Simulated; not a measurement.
# LaSb: the cost of one run

Program: an electronic-structure code. Level of theory: DFT PBE+D3(BJ), scalar-relativistic, plane waves, PAW. These are calculated values, not measurements.

### 1 The starting structure

The structure is tetragonal, space group P4mm (No. 99). Conventional cell: a = 4.567 Å, b = 4.567 Å, c = 28.000 Å, α = 90.00°, β = 90.00°, γ = 90.00°. La (site symmetry 4mm) is surrounded by 4 Sb at 3.24 Å. Sb (site symmetry 4mm) is surrounded by 4 La at 3.24 Å.

As a file:

```
CELL_PARAMETERS angstrom
4.56677 0.00000 0.00000
0.00000 4.56677 0.00000
0.00000 0.00000 28.00000
ATOMIC_POSITIONS crystal
La 0.00000 0.00000 0.50357
Sb 0.50000 0.50000 0.49643
```

### 2 Probe: one point at the start

Along c the cell is not periodic, so the sheet has no images above or below.

The input, input.yaml:

```yaml
crystal:
  lattice:
    - [4.566775, 0.0, 0.0]
    - [0.0, 4.566775, 0.0]
    - [0.0, 0.0, 28.0]
  atoms:
    - { symbol: La, position: [0.0, 0.0, 0.5035714286] }
    - { symbol: Sb, position: [0.5, 0.5, 0.4964285714] }
  periodic: [true, true, false]
basis:
  ecutwfc: 420
kpoints:
  mp_grid: { grid: [4, 4, 1] }
hamiltonian:
  xc: pbe
  dispersion: d3bj
scf:
  occupations: { method: gaussian, width: 0.1 }
output:
  forces: true
  stress: true
  eigenvalues: true
```

Launch:

```
dft run input.yaml --threads 2 --pin off --max-ram 5632MiB --backend cpu --events-out ev --progress --plain --runs-dir out
```

What time and memory should one allow on 2 threads of AMD EPYC 9R14 (Zen 4), shared host?

About 2.3 s, with a peak of 0.65 GiB.
